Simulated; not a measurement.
# Sn2GeO3: further runs on a relaxed guess, part 2 of 2

Aim: for this structure of Sn2GeO3, compute bands, density of states and charges and get the carriers' masses.

DFT PBE, scalar-relativistic, plane waves, PAW.

**3. Band edges anywhere in the zone**

input.yaml reads:

```yaml
crystal:
  lattice:
    - [3.5324194733, 0.0, 0.0]
    - [0.0, 14.8705671194, 0.0]
    - [0.0, 0.0, 4.134216684]
  atoms:
    - { symbol: Sn, position: [0.0, 0.9215270394, 0.4770273673] }
    - { symbol: Sn, position: [0.0, 0.5937046528, 0.5183549713] }
    - { symbol: Sn, position: [0.5, 0.0784729606, 0.9770273673] }
    - { symbol: Sn, position: [0.5, 0.4062953472, 0.0183549713] }
    - { symbol: Ge, position: [0.0, 0.260821685, 0.5582310163] }
    - { symbol: Ge, position: [0.5, 0.739178315, 0.0582310163] }
    - { symbol: O, position: [0.0, 0.3212447107, 0.9728798955] }
    - { symbol: O, position: [0.0, 0.9900164655, 0.9782204255] }
    - { symbol: O, position: [0.0, 0.6656469383, 0.995274408] }
    - { symbol: O, position: [0.5, 0.3343530617, 0.495274408] }
    - { symbol: O, position: [0.5, 0.0099835345, 0.4782204255] }
    - { symbol: O, position: [0.5, 0.6787552893, 0.4728798955] }
basis:
  ecutwfc: 420
kpoints:
  mp_grid: { grid: [8, 2, 8] }
  band_path: { path: [VBM, CBM], npoints: 2 }
hamiltonian:
  xc: pbe
scf:
  occupations: { method: gaussian, width: 0.02 }
output:
  forces: false
  stress: false
  eigenvalues: true
checkpoint:
  read: start.run
  write: ck
  compress: false
  write_wavefunctions: false
  write_every: 100000
```

Command:

```bash
dft run input.yaml --threads 1 --pin off --max-ram 2560MiB --backend cpu --events-out ev --progress --plain --runs-dir out
```

Log, shortened:

```text
[...]
SCF converged after 3 iterations
Free energy (F): -36090.798258 eV
[...]
E sigma→0 (E₀):  -36090.798258 eV
Fermi energy:    8.462932 eV
[...]
--- Band table (eV; the first three rows and the last of 50) ---
[...]
```

Run time: 5 min. Hardware: 1 thread of Intel Xeon at 2.70GHz, shared host; peak memory 0.77 GiB.

start.run is the saved state of the run that this one goes on from.

**4. Levels beside the edges**

input.yaml, as its differences from that of step 3:

```diff
@@ -22,3 +22,2 @@
   mp_grid: { grid: [8, 2, 8] }
-  band_path: { path: [VBM, CBM], npoints: 2 }
 hamiltonian:
@@ -31,2 +30,35 @@
   eigenvalues: true
+  eigenstates:
+    kpoints:
+      - [0.205729, 0.0, 0.0]
+      - [0.21697304, 0.0, 0.0]
+      - [0.19448496, 0.0, 0.0]
+      - [0.205729, 0.047334485, 0.0]
+      - [0.205729, -0.047334485, 0.0]
+      - [0.205729, 0.0, 0.01315962]
+      - [0.205729, 0.0, -0.01315962]
+      - [0.213679737, 0.033470536, 0.0]
+      - [0.197778263, -0.033470536, 0.0]
+      - [0.213679737, 0.0, 0.009305257]
+      - [0.197778263, 0.0, -0.009305257]
+      - [0.205729, 0.033470536, 0.009305257]
+      - [0.205729, -0.033470536, -0.009305257]
+      - [0.21222075, 0.027328578, 0.00759771]
+      - [0.19923725, -0.027328578, -0.00759771]
+      - [0.5, 0.0, 0.5]
+      - [0.51124404, 0.0, 0.5]
+      - [0.48875596, 0.0, 0.5]
+      - [0.5, 0.047334485, 0.5]
+      - [0.5, -0.047334485, 0.5]
+      - [0.5, 0.0, 0.51315962]
+      - [0.5, 0.0, 0.48684038]
+      - [0.507950737, 0.033470536, 0.5]
+      - [0.492049263, -0.033470536, 0.5]
+      - [0.507950737, 0.0, 0.509305257]
+      - [0.492049263, 0.0, 0.490694743]
+      - [0.5, 0.033470536, 0.509305257]
+      - [0.5, -0.033470536, 0.490694743]
+      - [0.50649175, 0.027328578, 0.50759771]
+      - [0.49350825, -0.027328578, 0.49240229]
+    e_range: [-2.418922, 2.418922]
 checkpoint:
```

Command:

```bash
dft run input.yaml --threads 1 --pin off --max-ram 2560MiB --backend cpu --events-out ev --progress --plain --runs-dir out
```

Log, shortened:

```text
Warning: checkpoint.read: basis.xc_grid differs: saved 2, current 1 (points along each axis for each point of the dense box; where the key is left out runs that use forces, runs that use the stress, dielectric runs by a finite field, finite-displacement phonons, runs of [...]
Warning: RAYON_NUM_THREADS=1 ignored (pool sized by the plan → 1); use --threads N
[...]
Pseudopotentials: kind: paw
Pseudopotential: Sn, paw, valence charge 14, recommended cutoff 420 eV (normal), Sn.paw
Pseudopotential: Ge, paw, valence charge 14, recommended cutoff 420 eV (normal), Ge.paw
Pseudopotential: O, paw, valence charge 6, recommended cutoff 420 eV (normal), O.paw
Functional definition: PBE
[...]
Crystal: 12 atoms, lattice volume = 217.167 Å³
Basis set: ecut = 420 eV, 4199 PW (Γ)
Bands: 72, of which v1, the nominal top of the filled ones, is band 60 counted from 1 (59 counted from 0)
Symmetry: 4 space group operations
Space group: Pmn21 (ITA 31), of the structure as read, at distance tolerance 6.0e-5 Å
k-points: 50 of 128 (time reversal used)
[...]
SCF iter   1: F=—  HF=-36090.798260 eV  |F-HF|=—  |Δ(HF+E_count)|=         —  Δρ=5.21e-6  dr2=4.41e-8  ethr=1.12e-7  ⟨swp⟩=3.1  Hψ=23906  notcnv=0
[...]
SCF iter   3: F=-36090.798258 eV  HF=-36090.798258 eV  |F-HF|=7.26e-9  |Δ(HF+E_count)|=   1.82e-8  Δρ=1.92e-6  dr2=7.84e-9  ethr=1.72e-11  ⟨swp⟩=1.0  Hψ=8559  notcnv=0
[...]
NSCF: frozen V_eff on 30 k-points
SCF converged after 3 iterations
Free energy (F): -36090.798258 eV
[...]
E sigma→0 (E₀):  -36090.798258 eV
Fermi energy:    8.462932 eV
[...]
--- Band table (eV; the first three rows and the last of 50) ---
[...]
```

Run time: 92 s. Hardware: 1 thread of Intel Xeon at 2.70GHz, shared host; peak memory 0.77 GiB.

The search puts the valence top at k = (0.206, 0.000, 0.000) and the conduction bottom at (0.500, 0.000, 0.500), 0.92 eV apart.

Effective masses from the curvature, by central differences over 0.02 1/Å, in electron masses along Cartesian directions (n/a: flat, of the wrong sign, or not an extremum):

| carrier | band | x | y | z | [110] | [101] | [011] | [111] |
| --- | --- | --- | --- | --- | --- | --- | --- | --- |
| hole | 60 | 0.65 | 0.91 | 1.05 | 0.76 | 0.80 | 0.97 | 0.84 |
| electron | 61 | 0.31 | 0.55 | 0.33 | 0.39 | 0.52 | 0.50 | 0.54 |
| electron | 62 | 0.31 | 0.55 | 0.33 | 0.39 | 0.23 | 0.35 | 0.28 |

Spin-orbit coupling is left out. 

**5. Outcome**

The summary covers parts 1 to 2.

| quantity | value |
| --- | --- |
| gap | 0.92 eV, indirect on the path |
| gap over the zone | 0.92 eV, indirect |
| valence top, conduction bottom (fractional k) | (0.206, 0.000, 0.000), (0.500, 0.000, 0.500) |
| hole masses | 0.65 to 1.05 m0 along the directions sampled |
| electron masses | 0.23 to 0.55 m0 along the directions sampled |

**Reading.** It has a gap of 0.92 eV, with the valence top between Γ and X and the conduction bottom at U on the path. Of the projected weight, the top eV of the valence band is O 2p (43 %) and Sn 5s (26 %), and the lowest eV of the conduction band Sn 5p (50 %) and Ge 4p (23 %). The curvatures give 0.23 to 0.55 m0 for electrons and 0.65 to 1.05 m0 for holes. These cover the sampled directions only.
